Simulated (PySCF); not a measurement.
# C2H7FGeSi (SMILES C=C[SiH](F)[GeH3]): levels of theory compared

Aim: a comparison of 3 runs (B3LYP/6-31G*, CCSD(T)/3-21G) of C2H7FGeSi. The job is set up through a Python script.

Program for the calculation: PySCF 2.14.0.

## Step 1: The structure to begin with

C2H7FGeSi: 12 atoms, total charge 0, spin state singlet. As SMILES, `C=C[SiH](F)[GeH3]`. The shape is that of a PBE0-D4/def2-TZVP optimisation. This is one conformer, not always the lowest.

Bond lengths: C1–C2 1.331 Å, C2–Si3 1.850 Å, Si3–F4 1.608 Å, Si3–Ge5 2.383 Å, C1–H6 1.087 Å, C1–H7 1.087 Å, C2–H8 1.089 Å, Si3–H9 1.487 Å, Ge5–H10 1.539 Å, Ge5–H11 1.537 Å, Ge5–H12 1.538 Å. Some angles: C1–C2–Si3 121.6°, C2–Si3–F4 110.1°, C2–Si3–Ge5 111.6°, F4–Si3–Ge5 107.6°, C1–C2–H8 118.5°, Si3–C2–H8 119.8°, C2–C1–H6 122.3°, C2–C1–H7 121.6°, C2–Si3–H9 108.2°, F4–Si3–H9 107.9°.

## Step 2: Energy and forces at B3LYP/6-31G(d) (spherical functions) (run 1)

Contents of calc.py:

```python
from pyscf import gto, dft

mol = gto.M(
    atom='''
C     -0.785748     0.851511     4.316323
C     -1.561670    -0.124722     2.131233
Si     0.678034    -1.573764    -0.126990
F     -0.152123    -4.434053    -0.730379
Ge     0.781024     0.665562    -4.032109
H     -2.068494     1.791838     5.614943
H      1.179378     0.750977     4.904028
H     -3.553063     0.029669     1.637448
H      3.217070    -1.647274     1.076388
H      1.835869     3.339713    -3.595204
H      2.466282    -0.674632    -5.982684
H     -1.890860     0.920297    -5.148748
''',
    basis='6-31g*',
    max_memory=1860,
    verbose=3,
    unit='bohr',
)

myscf = dft.RKS(mol)
myscf.xc = 'b3lyp'
myscf.conv_tol = 1e-10
myscf.grids.level = 5
myscf.kernel()
if not myscf.converged:
    myscf = myscf.newton().run(myscf.mo_coeff, myscf.mo_occ)

e_tot = myscf.e_tot
print('E = %.10f Eh' % e_tot)
grad = myscf.nuc_grad_method().kernel()
myscf.analyze()
```

On the command line:

```bash
$ OMP_NUM_THREADS=1 python calc.py
```

Output:

```text
converged SCF energy = -2546.55155889312
[... 16 lines left out ...]
MO #7   energy= -24.6754172592502  occ= 2
[... 8 lines left out ...]
MO #16  energy= -3.6685277988062   occ= 2
[... 8 lines left out ...]
MO #25  energy= -0.601607176725866 occ= 2
[... 8 lines left out ...]
MO #34  energy= -0.342682450423337 occ= 2
[... 8 lines left out ...]
MO #43  energy= 0.0907738334223263 occ= 0
[... 8 lines left out ...]
MO #52  energy= 0.230812330127366  occ= 0
[... 8 lines left out ...]
MO #61  energy= 0.568209010651202  occ= 0
[... 8 lines left out ...]
MO #70  energy= 0.81199037828569   occ= 0
[... 8 lines left out ...]
MO #79  energy= 1.12900698300237   occ= 0
[... 8 lines left out ...]
MO #88  energy= 1.82105182110415   occ= 0
[... 8 lines left out ...]
MO #97  energy= 2.30227488971881   occ= 0
[... 8 lines left out ...]
MO #106 energy= 3.47356239138785   occ= 0
[... 13 lines left out ...]
Dipole moment(X, Y, Z, Debye): -0.15589,  1.39734,  1.16805
```

Wall time 98 s (1 thread of Intel Xeon at 2.70GHz, shared host); peak memory 1.1 GiB.

## Step 3: Energy and forces at B3LYP/6-31G(d) (Cartesian functions) (run 2)

Contents of input.py:

```python
import pyscf.grad
from pyscf import gto, dft

mol = gto.M(
    atom='''
C   -0.415800   0.450600   2.284100
C   -0.826400  -0.066000   1.127800
Si   0.358800  -0.832800  -0.067200
F   -0.080500  -2.346400  -0.386500
Ge   0.413300   0.352200  -2.133700
H   -1.094600   0.948200   2.971300
H    0.624100   0.397400   2.595100
H   -1.880200   0.015700   0.866500
H    1.702400  -0.871700   0.569600
H    0.971500   1.767300  -1.902500
H    1.305100  -0.357000  -3.165900
H   -1.000600   0.487000  -2.724600
''',
    max_memory=1860,
    charge=0,
    spin=0,
    cart=True,
    basis='6-31g*',
    verbose=4,
)

myscf = dft.RKS(mol)
myscf.xc = 'b3lyp'
myscf.conv_tol = 1e-10
myscf.grids.level = 5
myscf.kernel()
if not myscf.converged:
    myscf = myscf.newton().run(myscf.mo_coeff, myscf.mo_occ)

etot = myscf.e_tot
print('E = %.10f Eh' % etot)
grad = myscf.Gradients().kernel()
myscf.analyze()
```

On the command line:

```bash
$ OMP_NUM_THREADS=1 python input.py
```

Output:

```text
PySCF version 2.14.0

[... 108 lines left out ...]
MO #3   energy= -49.8041460913975  occ= 2
[... 10 lines left out ...]
MO #14  energy= -4.39708737616106  occ= 2
[... 10 lines left out ...]
MO #25  energy= -0.601841278698253 occ= 2
[... 10 lines left out ...]
MO #36  energy= -0.299781667505218 occ= 2
[... 10 lines left out ...]
MO #47  energy= 0.138635570698177  occ= 0
[... 10 lines left out ...]
MO #58  energy= 0.412255254328788  occ= 0
[... 10 lines left out ...]
MO #69  energy= 0.723683586710806  occ= 0
[... 10 lines left out ...]
MO #80  energy= 1.13362350453893   occ= 0
[... 10 lines left out ...]
MO #91  energy= 1.85107139757326   occ= 0
[... 10 lines left out ...]
MO #102 energy= 2.83729398342759   occ= 0
[... 10 lines left out ...]
MO #113 energy= 86.659806518654    occ= 0
[... 89 lines left out ...]
pop of  4 Ge 4dxx         0.00264
pop of  4 Ge 4dxy         0.00270
pop of  4 Ge 4dxz         0.00317
pop of  4 Ge 4dyy         0.00245
pop of  4 Ge 4dyz         0.00387
pop of  4 Ge 4dzz         0.00253
pop of  4 Ge 5dxx         0.00143
pop of  4 Ge 5dxy         0.00102
pop of  4 Ge 5dxz         0.00095
pop of  4 Ge 5dyy         0.00111
pop of  4 Ge 5dyz         0.00206
pop of  4 Ge 5dzz         0.00148
pop of  5  H 1s           0.87779
pop of  5  H 2s           0.00898
pop of  6  H 1s           0.88209
pop of  6  H 2s           0.00867
pop of  7  H 1s           0.87617
pop of  7  H 2s           0.00819
pop of  8  H 1s           1.11360
pop of  8  H 2s           0.00330
pop of  9  H 1s           0.99132
pop of  9  H 2s           0.00271
pop of  10  H 1s          0.98591
pop of  10  H 2s          0.00277
pop of  11  H 1s          0.98893
pop of  11  H 2s          0.00264
 ** Mulliken atomic charges  **
charge of    0C =     -0.17543
charge of    1C =     -0.35452
charge of    2Si =      0.91111
charge of    3F =     -0.47384
charge of    4Ge =     -0.15426
charge of    5H =      0.11323
charge of    6H =      0.10924
charge of    7H =      0.11564
charge of    8H =     -0.11690
charge of    9H =      0.00597
charge of   10H =      0.01132
charge of   11H =      0.00844
Dipole moment(X, Y, Z, Debye): -0.15866,  1.39334,  1.18376
```

It took 1.7 min on 1 thread of Intel Xeon at 2.70GHz, shared host; peak memory 1.2 GiB.

## Step 4: The energy at CCSD(T)/3-21G (run 3)

Contents of calc.py:

```python
# C=C[SiH](F)[GeH3]
from pyscf import gto, scf, cc

system = gto.M(
    atom='''
C   -0.415800   0.450600   2.284100
C   -0.826400  -0.066000   1.127800
Si   0.358800  -0.832800  -0.067200
F   -0.080500  -2.346400  -0.386500
Ge   0.413300   0.352200  -2.133700
H   -1.094600   0.948200   2.971300
H    0.624100   0.397400   2.595100
H   -1.880200   0.015700   0.866500
H    1.702400  -0.871700   0.569600
H    0.971500   1.767300  -1.902500
H    1.305100  -0.357000  -3.165900
H   -1.000600   0.487000  -2.724600
''',
    max_memory=1860,
    charge=0,
    basis='3-21g',
    verbose=4,
)

calc0 = scf.RHF(system)
calc0.conv_tol = 1e-10
calc0.kernel()
if not calc0.converged:
    calc0 = calc0.newton().run(calc0.mo_coeff, calc0.mo_occ)

mycc = cc.CCSD(calc0, frozen=17)
mycc.kernel()
e_t = mycc.ccsd_t()
etot = mycc.e_tot + e_t
print('Final energy', etot)
calc0.analyze()
```

On the command line:

```bash
$ OMP_NUM_THREADS=1 python calc.py
```

Output:

```text
PySCF version 2.14.0

[... 100 lines left out ...]
Nuclear Repulsion Energy =             411.551745432649284
[... 9 lines left out ...]
MO #4   energy= -45.915409797373   occ= 2
[... 7 lines left out ...]
MO #12  energy= -5.08929462167487  occ= 2
[... 7 lines left out ...]
MO #20  energy= -1.53707609669325  occ= 2
[... 7 lines left out ...]
MO #28  energy= -0.656686386111297 occ= 2
[... 7 lines left out ...]
MO #36  energy= -0.419331265869656 occ= 2
[... 7 lines left out ...]
MO #44  energy= 0.274688880007907  occ= 0
[... 7 lines left out ...]
MO #52  energy= 0.463927750765111  occ= 0
[... 7 lines left out ...]
MO #60  energy= 1.02033341442606   occ= 0
[... 7 lines left out ...]
MO #68  energy= 1.37376550582152   occ= 0
[... 7 lines left out ...]
MO #76  energy= 3.82416615256103   occ= 0
[... 52 lines left out ...]
pop of  4 Ge 3pz          1.99988
pop of  4 Ge 4px          0.85489
pop of  4 Ge 4py          0.86977
pop of  4 Ge 4pz          0.91130
pop of  4 Ge 5px          0.00831
pop of  4 Ge 5py          0.01020
pop of  4 Ge 5pz          0.01039
pop of  4 Ge 3dxy         1.99739
pop of  4 Ge 3dyz         1.99720
pop of  4 Ge 3dz^2        1.99744
pop of  4 Ge 3dxz         1.99652
pop of  4 Ge 3dx2-y2      1.99606
pop of  5 H 1s            0.88302
pop of  5 H 2s            0.01115
pop of  6 H 1s            0.89035
pop of  6 H 2s            0.01048
pop of  7 H 1s            0.88011
pop of  7 H 2s            0.00994
pop of  8 H 1s            1.13174
pop of  8 H 2s            0.00303
pop of  9 H 1s            1.09256
pop of  9 H 2s            0.00109
pop of  10 H 1s           1.08809
pop of  10 H 2s           0.00101
pop of  11 H 1s           1.08980
pop of  11 H 2s           0.00097
 ** Mulliken atomic charges  **
charge of    0C =     -0.14838
charge of    1C =     -0.38177
charge of    2Si =      0.85859
charge of    3F =     -0.48949
charge of    4Ge =      0.25440
charge of    5H =      0.10583
charge of    6H =      0.09916
charge of    7H =      0.10995
charge of    8H =     -0.13477
charge of    9H =     -0.09366
charge of   10H =     -0.08910
charge of   11H =     -0.09077
Dipole moment(X, Y, Z, Debye):  0.02255,  2.02108,  1.20753
```

Run time: 18 s. Hardware: 1 thread of Intel Xeon at 2.70GHz, shared host; peak memory 0.27 GiB.

## Step 5: The series

| run | level | Cartesian functions | task | energy (Eh) | dipole moment (D) of the reference | HOMO energy (eV) | LUMO energy (eV) | wall time |
| --- | --- | --- | --- | --- | --- | --- | --- | --- |
| 1 | B3LYP/6-31G* (spherical functions) | no | gradient | -2546.551559 | 1.83 | -7.46 | -0.86 | 98 s |
| 2 | B3LYP/6-31G* (Cartesian functions) | yes | gradient | -2546.561150 | 1.84 | -7.46 | -0.87 | 1.7 min |
| 3 | CCSD(T)/3-21G | no | energy | -2531.496247 | 2.35 | -10.27 | 2.94 | 18 s |

## Step 6: What came out

| quantity | value |
| --- | --- |
| run 3: total energy | -2531.49625 Eh |
| run 3: dipole moment (Hartree–Fock density) | 2.35 D |
| run 3: HOMO energy (Hartree–Fock orbitals) | -10.27 eV |
| run 3: LUMO energy (Hartree–Fock orbitals) | 2.94 eV |
| run 3: HOMO–LUMO gap (Hartree–Fock orbitals) | 13.21 eV |
| run 3: correlation energy (17 core orbitals frozen) | -461.2 mEh |
| run 3: (T) correction | -10.67 mEh |
| run 3: T1 diagnostic | 0.010 |

All runs together took 3.7 min, the longest 1.7 min.
